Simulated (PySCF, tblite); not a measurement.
# C₇H₇F: changes of charge

Wanted: changes of charge for C₇H₇F (`Cc1ccc(F)cc1`).

Programs: tblite 0.8.0 and PySCF 2.14.0, with routines of our own; each step states its level. All values are computed. Atoms count from 0.

## (1) The system as given

15 atoms, charge 0, multiplicity 1; geometry from: start built from the parent or by distance geometry.

## (2) Geometry optimisation with GFN2-xTB

What the job is given:

```
{"job": {"kind": "relax", "xc": "GFN2-xTB", "basis": "xTB"}, "charge": 0, "multiplicity": 1}
C      2.206400    -0.232100    -0.072100
C      0.710800    -0.069900    -0.048200
C     -0.073700    -1.194800     0.109800
C     -1.482800    -1.028100     0.125000
C     -2.062400     0.213600     0.063500
F     -3.433600     0.378900     0.079700
C     -1.210200     1.302600    -0.089400
C      0.173600     1.195400    -0.114800
H      2.538800    -0.955100     0.721800
H      2.565700    -0.606900    -1.029800
H      2.734700     0.725800     0.149300
H      0.335100    -2.168800     0.179300
H     -2.128300    -1.932500     0.267600
H     -1.655600     2.289800    -0.161200
H      0.772600     2.098200    -0.224300
```

Launch:

```
$ OMP_NUM_THREADS=1 python redox_run.py task.json out
```

This one command runs all jobs of the session in turn.

The log of the run:

```text
step      E/eV     max force
  0    -633.27051    2.491
  1    -633.43575    0.851
  2    -633.47318    0.536
  3    -633.49181    0.291
  4    -633.50052    0.183
  5    -633.50268    0.123
  6    -633.50400    0.105
  7    -633.50545    0.098
  8    -633.50637    0.067
  9    -633.50674    0.041
 10    -633.50693    0.037
 11    -633.50712    0.033
 12    -633.50728    0.028
 13    -633.50738    0.021
 14    -633.50744    0.018
 15    -633.50750    0.016
 16    -633.50755    0.018
 17    -633.50760    0.025
 18    -633.50764    0.024
 19    -633.50769    0.015
 20    -633.50772    0.015
 21    -633.50775    0.011
 22    -633.50777    0.014
 23    -633.50779    0.012
 24    -633.50782    0.013
 25    -633.50783    0.012
 26    -633.50785    0.010
```

Relaxation path:

| step | energy from step 0 (eV) | largest force (eV/Å) |
| --- | --- | --- |
| 0 | 0.0000 | 2.4906 |
| 1 | -0.1652 | 0.8507 |
| 2 | -0.2027 | 0.5362 |
| 3 | -0.2213 | 0.2906 |
| 4 | -0.2300 | 0.1830 |
| 5 | -0.2322 | 0.1227 |
| 6 | -0.2335 | 0.1052 |
| 7 | -0.2349 | 0.0985 |
| 8 | -0.2359 | 0.0671 |
| 9 | -0.2362 | 0.0409 |
| 10 | -0.2364 | 0.0374 |
| 11 | -0.2366 | 0.0326 |
| 12 | -0.2368 | 0.0277 |
| 13 | -0.2369 | 0.0209 |
| 14 | -0.2369 | 0.0175 |
| 15 | -0.2370 | 0.0161 |
| 16 | -0.2370 | 0.0182 |
| 17 | -0.2371 | 0.0252 |
| 18 | -0.2371 | 0.0235 |
| 19 | -0.2372 | 0.0153 |
| 20 | -0.2372 | 0.0146 |
| 21 | -0.2372 | 0.0108 |
| 22 | -0.2373 | 0.0136 |
| 23 | -0.2373 | 0.0122 |
| 24 | -0.2373 | 0.0131 |
| 25 | -0.2373 | 0.0121 |
| 26 | -0.2373 | 0.0103 |

Close pairs (by a distance rule), those that changed most:

| bond | before (Å) | after (Å) | change (Å) |
| --- | --- | --- | --- |
| C3–H12 | 1.120 | 1.078 | -0.042 |
| C2–C3 | 1.419 | 1.382 | -0.037 |
| C0–H8 | 1.124 | 1.088 | -0.036 |
| C4–F5 | 1.381 | 1.352 | -0.029 |
| C0–H10 | 1.116 | 1.087 | -0.029 |
| C2–H11 | 1.059 | 1.080 | +0.022 |
| C1–C7 | 1.376 | 1.389 | +0.013 |
| C3–C4 | 1.372 | 1.383 | +0.011 |

The final coordinates are the input of the step that follows.

## (3) Infrared spectrum with GFN2-xTB

What the job is given:

```
{"job": {"kind": "ir", "xc": "GFN2-xTB", "basis": "xTB"}, "charge": 0, "multiplicity": 1}
C      2.216386    -0.235466    -0.050568
C      0.727645    -0.069578    -0.011433
C     -0.098194    -1.181460     0.114303
C     -1.473940    -1.049591     0.141982
C     -2.021337     0.216168     0.043546
F     -3.365437     0.356793     0.077937
C     -1.230255     1.340985    -0.088443
C      0.144570     1.186886    -0.115077
H      2.542660    -0.955907     0.696665
H      2.525298    -0.605870    -1.028169
H      2.718130     0.711575     0.129995
H      0.342161    -2.164737     0.191129
H     -2.119278    -1.908113     0.239198
H     -1.688764     2.314034    -0.166745
H      0.771530     2.060259    -0.218145
```

The log of the run:

```text
mode    cm-1     km/mol
  1       8.1      0.44
  2     136.1      0.54
  3     301.0      0.93
  4     335.2      5.39
  5     378.5      0.00
  6     397.4      5.22
  7     431.6      3.73
  8     477.6      0.60
  9     611.2      0.65
 10     654.5      1.35
 11     733.3     23.97
 12     802.5     39.18
 13     865.0     13.08
 14     868.2      0.01
 15     908.0      0.55
 16     923.1      0.01
 17    1009.4      3.17
 18    1017.6     14.27
 19    1033.3     12.25
 20    1125.9      1.62
 21    1165.9     40.47
 22    1206.6     68.08
 23    1265.8      0.50
 24    1268.6     30.33
 25    1326.9      0.33
 26    1404.1      6.19
 27    1415.5      4.92
 28    1479.8      6.35
 29    1483.5     11.80
 30    1493.4    103.13
 31    1594.1      3.74
 32    1609.0      5.53
 33    3003.1     23.96
 34    3032.1     20.51
 35    3047.6     19.88
 36    3083.8     30.65
 37    3085.8     17.51
 38    3109.2     28.45
 39    3110.6      9.14
ZPE 306.260  H(298)-E 327.925  G(298)-E 222.163 kJ/mol  S 354.73 J/(mol K)
```

The strongest bands and the atoms that carry them (share of the mass-weighted mode):

| cm⁻¹ | km/mol | atoms |
| --- | --- | --- |
| 733 | 24.0 | F5 23 %, C0 22 %, C7 11 %, C6 10 % |
| 802 | 39.2 | H13 18 %, H12 17 %, H14 16 %, H11 15 % |
| 1166 | 40.5 | H13 33 %, H12 32 %, C4 11 % |
| 1207 | 68.1 | H11 31 %, H14 30 %, C4 15 %, C1 11 % |
| 1269 | 30.3 | C1 31 %, C4 23 % |
| 1493 | 103.1 | C1 16 %, C4 16 %, C3 13 %, C6 11 % |
| 3084 | 30.6 | H14 56 %, H11 32 % |
| 3109 | 28.4 | H13 71 %, H12 17 % |

## (4) Optimising the geometry at PBE0-D3(BJ)/def2-SVP

Settings changed since step 3:

```diff
@@ -1,2 +1,2 @@
-{"job": {"kind": "ir", "xc": "GFN2-xTB", "basis": "xTB"}, "charge": 0, "multiplicity": 1}
+{"job": {"xc": "PBE0", "basis": "def2-SVP", "d3": "d3bj", "grid": 1, "kind": "geom"}, "charge": 0, "multiplicity": 1}
 C      2.216386    -0.235466    -0.050568
```

The log of the run:

```text
step   0  E = -370.12491894  max force = 0.019772
step   1  E = -370.12652845  max force = 0.003139
step   2  E = -370.12654991  max force = 0.000419
step   3  E = -370.12655032  max force = 0.000991
step   4  E = -370.12655311  max force = 0.000811
step   5  E = -370.12655565  max force = 0.000668
step   6  E = -370.12655837  max force = 0.000156
optimisation converged
```

Run time: 75 s. Hardware: 1 thread of Intel Xeon Platinum 8259CL at 2.50GHz, shared host; peak memory 0.59 GiB.

Along the way:

| step | energy from step 0 (eV) | largest force component (eV/Å) |
| --- | --- | --- |
| 0 | 0.0000 | 1.0167 |
| 1 | -0.0438 | 0.1614 |
| 2 | -0.0444 | 0.0215 |
| 3 | -0.0444 | 0.0510 |
| 4 | -0.0445 | 0.0417 |
| 5 | -0.0445 | 0.0343 |
| 6 | -0.0446 | 0.0080 |

Distances of close pairs at the start and the end, largest changes first:

| bond | before (Å) | after (Å) | change (Å) |
| --- | --- | --- | --- |
| C4–F5 | 1.352 | 1.334 | -0.018 |
| C2–H11 | 1.080 | 1.094 | +0.013 |
| C7–H14 | 1.080 | 1.093 | +0.013 |
| C3–H12 | 1.078 | 1.092 | +0.013 |
| C6–H13 | 1.079 | 1.092 | +0.013 |
| C0–H9 | 1.090 | 1.103 | +0.013 |
| C0–H8 | 1.088 | 1.100 | +0.012 |
| C0–H10 | 1.087 | 1.099 | +0.012 |

The next job starts from the end point, and lists it.

| at the end point | value |
| --- | --- |
| point group (found at 0.08 Å tolerance) | C1 |
| rotational constants (GHz, main isotopes) | 5.527, 1.432, 1.145 |
| dipole moment (D) | 1.77 |

## (5) Harmonic vibrations (C7H7F): PBE0-D3(BJ)/def2-SVP

What the job is given:

```
{"job": {"xc": "PBE0", "basis": "def2-SVP", "d3": "d3bj", "grid": 2, "kind": "hessian"}, "charge": 0, "multiplicity": 1}
C      2.225427    -0.243926    -0.134494
C      0.736522    -0.074809    -0.036219
C     -0.103573    -1.185415     0.117565
C     -1.486449    -1.046532     0.191206
C     -2.039292     0.225842     0.111685
F     -3.362783     0.368703     0.190476
C     -1.240308     1.350300    -0.041724
C      0.142132     1.189435    -0.113481
H      2.598437    -0.968693     0.604768
H      2.519454    -0.615366    -1.130293
H      2.750153     0.707772     0.029803
H      0.334100    -2.185355     0.184408
H     -2.144067    -1.909082     0.313914
H     -1.706461     2.335635    -0.098509
H      0.774610     2.073695    -0.229764
```

The log of the run:

```text
coarse grid: 13032 points
cycle   1  E = -370.0199856573  dE =  1.180e+00  |g| = 5.007e-01  |ddm| = 4.528e+00
cycle   2  E = -369.9981230904  dE =  2.186e-02  |g| = 6.160e-01  |ddm| = 1.137e+00
cycle   3  E = -370.0711539237  dE = -7.303e-02  |g| = 9.607e-02  |ddm| = 6.251e-01
cycle   4  E = -370.0733726284  dE = -2.219e-03  |g| = 3.555e-02  |ddm| = 1.432e-01
cycle   5  E = -370.0736882621  dE = -3.156e-04  |g| = 1.187e-02  |ddm| = 4.722e-02
cycle   6  E = -370.0737221762  dE = -3.391e-05  |g| = 2.094e-03  |ddm| = 1.664e-02
cycle   7  E = -370.0737231882  dE = -1.012e-06  |g| = 5.775e-04  |ddm| = 3.104e-03
final grid: 127664 points
cycle   8  E = -370.1265948718  dE = -2.771e-05  |g| = 7.536e-03  |ddm| = 4.025e-02
cycle   9  E = -370.1265890318  dE =  5.840e-06  |g| = 9.470e-03  |ddm| = 1.881e-02
cycle  10  E = -370.1266092929  dE = -2.026e-05  |g| = 1.242e-03  |ddm| = 1.115e-02
cycle  11  E = -370.1266096048  dE = -3.119e-07  |g| = 1.880e-04  |ddm| = 1.558e-03
cycle  12  E = -370.1266096104  dE = -5.637e-09  |g| = 1.199e-04  |ddm| = 3.178e-04
cycle  13  E = -370.1266096142  dE = -3.786e-09  |g| = 1.625e-05  |ddm| = 1.477e-04
cycle  14  E = -370.1266096143  dE = -6.798e-11  |g| = 3.229e-06  |ddm| = 2.430e-05
converged SCF energy = -370.1266096143

mode    cm-1
  1     -17.6
  2     149.0
  3     312.2
  4     346.9
  5     428.7
  6     433.3
  7     461.7
  8     522.3
  9     651.2
 10     718.7
 11     752.1
 12     836.8
 13     845.1
 14     873.1
 15     961.0
 16     987.6
 17     997.2
 18    1029.0
 19    1050.8
 20    1114.3
 21    1168.3
 22    1245.8
 23    1303.5
 24    1312.7
 25    1384.7
 26    1395.4
 27    1448.1
 28    1457.5
 29    1478.3
 30    1574.6
 31    1677.0
 32    1709.5
 33    3053.8
 34    3136.8
 35    3165.8
 36    3202.2
 37    3204.4
 38    3235.0
 39    3235.5
ZPE 316.278  H(298)-E 337.144  G(298)-E 233.594 kJ/mol  S 347.31 J/(mol K)
```

It took 9.3 min on 1 thread of Intel Xeon Platinum 8259CL at 2.50GHz, shared host; peak memory 2.1 GiB.

Zero-point energy 316.28 kJ/mol (xTB gave 306.26). The log holds an imaginary mode, so this geometry is no minimum and the value is not that of one.

## (6) Single point (C7H7F): wB97X-D3(BJ)/ma-def2-TZVP

Geometry: PBE0-D3(BJ)/def2-SVP.

Settings changed since step 5:

```diff
@@ -1,2 +1,2 @@
-{"job": {"xc": "PBE0", "basis": "def2-SVP", "d3": "d3bj", "grid": 2, "kind": "hessian"}, "charge": 0, "multiplicity": 1}
+{"job": {"kind": "sp", "xc": "wB97X", "basis": "ma-def2-TZVP", "d3": "d3bj", "grid": 2}, "charge": 0, "multiplicity": 1}
 C      2.225427    -0.243926    -0.134494
```

The log of the run:

```text
coarse grid: 13032 points
cycle   1  E = -371.0484343314  dE =  1.680e+00  |g| = 5.091e-01  |ddm| = 4.118e+00
cycle   2  E = -371.0662888947  dE = -1.785e-02  |g| = 4.965e-01  |ddm| = 9.120e-01
cycle   3  E = -371.1016731184  dE = -3.538e-02  |g| = 5.731e-02  |ddm| = 3.164e-01
cycle   4  E = -371.1023174984  dE = -6.444e-04  |g| = 2.281e-02  |ddm| = 1.284e-01
cycle   5  E = -371.1024313583  dE = -1.139e-04  |g| = 5.867e-03  |ddm| = 4.117e-02
cycle   6  E = -371.1024392067  dE = -7.848e-06  |g| = 1.043e-03  |ddm| = 9.701e-03
final grid: 127664 points
cycle   7  E = -371.0829624775  dE = -6.565e-05  |g| = 4.740e-03  |ddm| = 1.230e-01
cycle   8  E = -371.0829633630  dE = -8.855e-07  |g| = 4.316e-03  |ddm| = 1.107e-02
cycle   9  E = -371.0829657312  dE = -2.368e-06  |g| = 5.232e-04  |ddm| = 2.452e-03
cycle  10  E = -371.0829657750  dE = -4.378e-08  |g| = 1.880e-04  |ddm| = 1.267e-03
cycle  11  E = -371.0829657842  dE = -9.267e-09  |g| = 2.778e-05  |ddm| = 3.031e-04
converged SCF energy = -371.0829657842
```

Wall time 34 s (1 thread of Intel Xeon Platinum 8259CL at 2.50GHz, shared host); peak memory 1.5 GiB.

## (7) Single point (C7H7F+ (doublet)): wB97X-D3(BJ)/ma-def2-TZVP

Geometry: PBE0-D3(BJ)/def2-SVP, that of another charge or spin state.

Settings changed since step 6:

```diff
@@ -1,2 +1,2 @@
-{"job": {"kind": "sp", "xc": "wB97X", "basis": "ma-def2-TZVP", "d3": "d3bj", "grid": 2}, "charge": 0, "multiplicity": 1}
+{"job": {"kind": "sp", "xc": "wB97X", "basis": "ma-def2-TZVP", "d3": "d3bj", "grid": 2}, "charge": 1, "multiplicity": 2}
 C      2.225427    -0.243926    -0.134494
```

The log of the run:

```text
final grid: 127664 points
cycle   1  E = -370.7447384522  dE = -2.210e-02  |g| = 1.633e-01  |ddm| = 5.557e-01
cycle   2  E = -370.7507985302  dE = -6.060e-03  |g| = 1.239e-01  |ddm| = 3.265e-01
cycle   3  E = -370.7578278473  dE = -7.029e-03  |g| = 2.138e-02  |ddm| = 1.133e-01
cycle   4  E = -370.7580172946  dE = -1.894e-04  |g| = 6.409e-03  |ddm| = 1.596e-02
cycle   5  E = -370.7580860673  dE = -6.877e-05  |g| = 2.716e-03  |ddm| = 1.852e-02
cycle   6  E = -370.7580970858  dE = -1.102e-05  |g| = 9.046e-04  |ddm| = 6.171e-03
cycle   7  E = -370.7580981596  dE = -1.074e-06  |g| = 3.738e-04  |ddm| = 3.070e-03
cycle   8  E = -370.7580982659  dE = -1.063e-07  |g| = 1.731e-04  |ddm| = 1.129e-03
cycle   9  E = -370.7580982902  dE = -2.428e-08  |g| = 5.051e-05  |ddm| = 3.828e-04
cycle  10  E = -370.7580982962  dE = -5.980e-09  |g| = 3.008e-05  |ddm| = 1.242e-04
converged SCF energy = -370.7580982962
```

Run time: 62 s. Hardware: 1 thread of Intel Xeon Platinum 8259CL at 2.50GHz, shared host; peak memory 1.6 GiB.

## (8) Optimising the geometry with GFN2-xTB

This step treats C7H7F+ (doublet), labelled `C[C]1C=CC(=[F+])C=C1` (the label fixes atoms and charge, not where charge and spin sit).

What the job is given:

```
{"job": {"kind": "relax", "xc": "GFN2-xTB", "basis": "xTB"}, "charge": 1, "multiplicity": 2}
C      2.241700    -0.250000    -0.139800
C      0.725800    -0.066200    -0.059200
C     -0.086100    -1.193000     0.120800
C     -1.488900    -1.031900     0.170600
C     -2.042500     0.222000     0.123000
F     -3.373800     0.367000     0.181700
C     -1.239900     1.356100    -0.052700
C      0.153600     1.198500    -0.108500
H      2.607400    -0.975500     0.603500
H      2.510100    -0.618000    -1.125000
H      2.743200     0.703800     0.022900
H      0.325600    -2.192100     0.184300
H     -2.155200    -1.906700     0.330500
H     -1.699000     2.333700    -0.107400
H      0.767100     2.090600    -0.229300
```

The log of the run:

```text
step      E/eV     max force
  0    -619.60323    2.734
  1    -619.79221    1.101
  2    -619.82623    0.362
  3    -619.83885    0.314
  4    -619.85214    0.241
  5    -619.85605    0.141
  6    -619.85954    0.129
  7    -619.86239    0.121
  8    -619.86405    0.090
  9    -619.86484    0.062
 10    -619.86539    0.054
 11    -619.86584    0.050
 12    -619.86611    0.038
 13    -619.86624    0.028
 14    -619.86632    0.024
 15    -619.86638    0.021
 16    -619.86644    0.021
 17    -619.86649    0.023
 18    -619.86654    0.024
 19    -619.86659    0.018
 20    -619.86662    0.016
 21    -619.86664    0.013
 22    -619.86666    0.010
```

Relaxation path:

| step | energy from step 0 (eV) | largest force (eV/Å) |
| --- | --- | --- |
| 0 | 0.0000 | 2.7344 |
| 1 | -0.1890 | 1.1007 |
| 2 | -0.2230 | 0.3623 |
| 3 | -0.2356 | 0.3135 |
| 4 | -0.2489 | 0.2409 |
| 5 | -0.2528 | 0.1410 |
| 6 | -0.2563 | 0.1289 |
| 7 | -0.2592 | 0.1211 |
| 8 | -0.2608 | 0.0896 |
| 9 | -0.2616 | 0.0624 |
| 10 | -0.2622 | 0.0537 |
| 11 | -0.2626 | 0.0498 |
| 12 | -0.2629 | 0.0379 |
| 13 | -0.2630 | 0.0278 |
| 14 | -0.2631 | 0.0244 |
| 15 | -0.2631 | 0.0210 |
| 16 | -0.2632 | 0.0215 |
| 17 | -0.2633 | 0.0230 |
| 18 | -0.2633 | 0.0245 |
| 19 | -0.2634 | 0.0179 |
| 20 | -0.2634 | 0.0161 |
| 21 | -0.2634 | 0.0128 |
| 22 | -0.2634 | 0.0102 |

Distances of close pairs at the start and the end, largest changes first:

| bond | before (Å) | after (Å) | change (Å) |
| --- | --- | --- | --- |
| C0–C1 | 1.529 | 1.459 | -0.070 |
| C2–C3 | 1.413 | 1.368 | -0.045 |
| C3–C4 | 1.371 | 1.411 | +0.039 |
| C6–C7 | 1.403 | 1.368 | -0.035 |
| C4–F5 | 1.340 | 1.307 | -0.033 |
| C1–C7 | 1.389 | 1.421 | +0.032 |
| C3–H12 | 1.111 | 1.080 | -0.031 |
| C1–C2 | 1.400 | 1.424 | +0.024 |

The next job starts from the end point, and lists it.

## (9) Vibrational analysis with GFN2-xTB

What the job is given:

```
{"job": {"kind": "ir", "xc": "GFN2-xTB", "basis": "xTB"}, "charge": 1, "multiplicity": 2}
C      2.185933    -0.226151    -0.114007
C      0.738099    -0.065037    -0.036645
C     -0.103400    -1.204174     0.115980
C     -1.462269    -1.068284     0.194025
C     -2.019459     0.224997     0.111812
F     -3.317751     0.362481     0.178931
C     -1.216476     1.374057    -0.046662
C      0.141434     1.222286    -0.121508
H      2.544897    -0.990599     0.581052
H      2.456421    -0.630092    -1.101527
H      2.723640     0.710672     0.014279
H      0.347858    -2.184127     0.174397
H     -2.118551    -1.917717     0.314984
H     -1.688909     2.343383    -0.106391
H      0.777609     2.086487    -0.243202
```

The log of the run:

```text
mode    cm-1     km/mol
  1     -22.0     15.58
  2     103.0      0.10
  3     233.7      4.23
  4     310.4      0.55
  5     334.1      1.01
  6     401.2      9.00
  7     425.2      4.21
  8     457.4      6.41
  9     583.0      0.56
 10     646.5      4.38
 11     738.8      8.58
 12     746.5      1.02
 13     810.7     26.38
 14     856.6      1.21
 15     909.3     80.17
 16     920.2      0.32
 17     925.2      0.02
 18     970.3      9.89
 19     977.7      7.26
 20    1114.2     15.65
 21    1154.0     11.04
 22    1219.7     81.90
 23    1229.3      3.14
 24    1294.4    316.06
 25    1305.1    143.04
 26    1321.5      5.60
 27    1339.5      9.37
 28    1370.2     22.52
 29    1412.2    148.21
 30    1436.9    235.92
 31    1447.3     11.82
 32    1591.3     16.50
 33    2873.8     71.50
 34    2973.0     80.02
 35    3050.5     11.98
 36    3090.2      2.24
 37    3094.1      3.79
 38    3101.9     18.36
 39    3105.0     12.88
ZPE 298.443  H(298)-E 320.935  G(298)-E 212.873 kJ/mol  S 362.44 J/(mol K)
```

The strongest bands and the atoms that carry them (share of the mass-weighted mode):

| cm⁻¹ | km/mol | atoms |
| --- | --- | --- |
| 909 | 80.2 | H9 26 %, C1 22 %, C0 12 % |
| 1220 | 81.9 | H14 21 %, C1 20 %, C4 11 %, H11 10 % |
| 1294 | 316.1 | H8 40 %, H9 34 % |
| 1305 | 143.0 | H10 48 %, H9 27 % |
| 1412 | 148.2 | H10 24 %, H8 16 %, C4 15 % |
| 1437 | 235.9 | C1 18 %, H10 15 %, C0 14 %, H8 13 % |
| 2874 | 71.5 | H9 88 % |
| 2973 | 80.0 | H8 88 % |

## (10) Geometry optimisation at PBE0-D3(BJ)/def2-SVP

This step treats C7H7F+ (doublet), labelled `C[C]1C=CC(=[F+])C=C1` (the label fixes atoms and charge, not where charge and spin sit).

Settings changed since step 9:

```diff
@@ -1,2 +1,2 @@
-{"job": {"kind": "ir", "xc": "GFN2-xTB", "basis": "xTB"}, "charge": 1, "multiplicity": 2}
+{"job": {"xc": "PBE0", "basis": "def2-SVP", "d3": "d3bj", "grid": 1, "kind": "geom"}, "charge": 1, "multiplicity": 2}
 C      2.185933    -0.226151    -0.114007
```

The log of the run:

```text
step   0  E = -369.81060448  max force = 0.018372
step   1  E = -369.81050897  max force = 0.006804
step   2  E = -369.81179931  max force = 0.002004
step   3  E = -369.81200824  max force = 0.004799
step   4  E = -369.81211070  max force = 0.002486
step   5  E = -369.81219032  max force = 0.001643
step   6  E = -369.81219921  max force = 0.001031
step   7  E = -369.81221380  max force = 0.000212
optimisation converged
```

Run time: 2.3 min. Hardware: 1 thread of Intel Xeon Platinum 8259CL at 2.50GHz, shared host; peak memory 0.6 GiB.

Step by step: (the energy doesn't fall at every step)

| step | energy from step 0 (eV) | largest force component (eV/Å) |
| --- | --- | --- |
| 0 | 0.0000 | 0.9447 |
| 1 | 0.0026 | 0.3499 |
| 2 | -0.0325 | 0.1030 |
| 3 | -0.0382 | 0.2468 |
| 4 | -0.0410 | 0.1278 |
| 5 | -0.0432 | 0.0845 |
| 6 | -0.0434 | 0.0530 |
| 7 | -0.0438 | 0.0109 |

Close pairs (by a distance rule), those that changed most:

| bond | before (Å) | after (Å) | change (Å) |
| --- | --- | --- | --- |
| C4–F5 | 1.307 | 1.288 | -0.019 |
| C1–C2 | 1.424 | 1.438 | +0.013 |
| C6–H13 | 1.080 | 1.092 | +0.012 |
| C7–H14 | 1.080 | 1.092 | +0.012 |
| C2–H11 | 1.080 | 1.093 | +0.012 |
| C1–C7 | 1.421 | 1.434 | +0.012 |
| C0–C1 | 1.459 | 1.471 | +0.012 |
| C3–H12 | 1.080 | 1.092 | +0.012 |

The end geometry stands in the next job.

| at the end point | value |
| --- | --- |
| point group (found at 0.08 Å tolerance) | C1 |
| rotational constants (GHz, main isotopes) | 5.245, 1.477, 1.161 |
| ⟨S²⟩ | 0.761 |

[end of part 1 of 4]
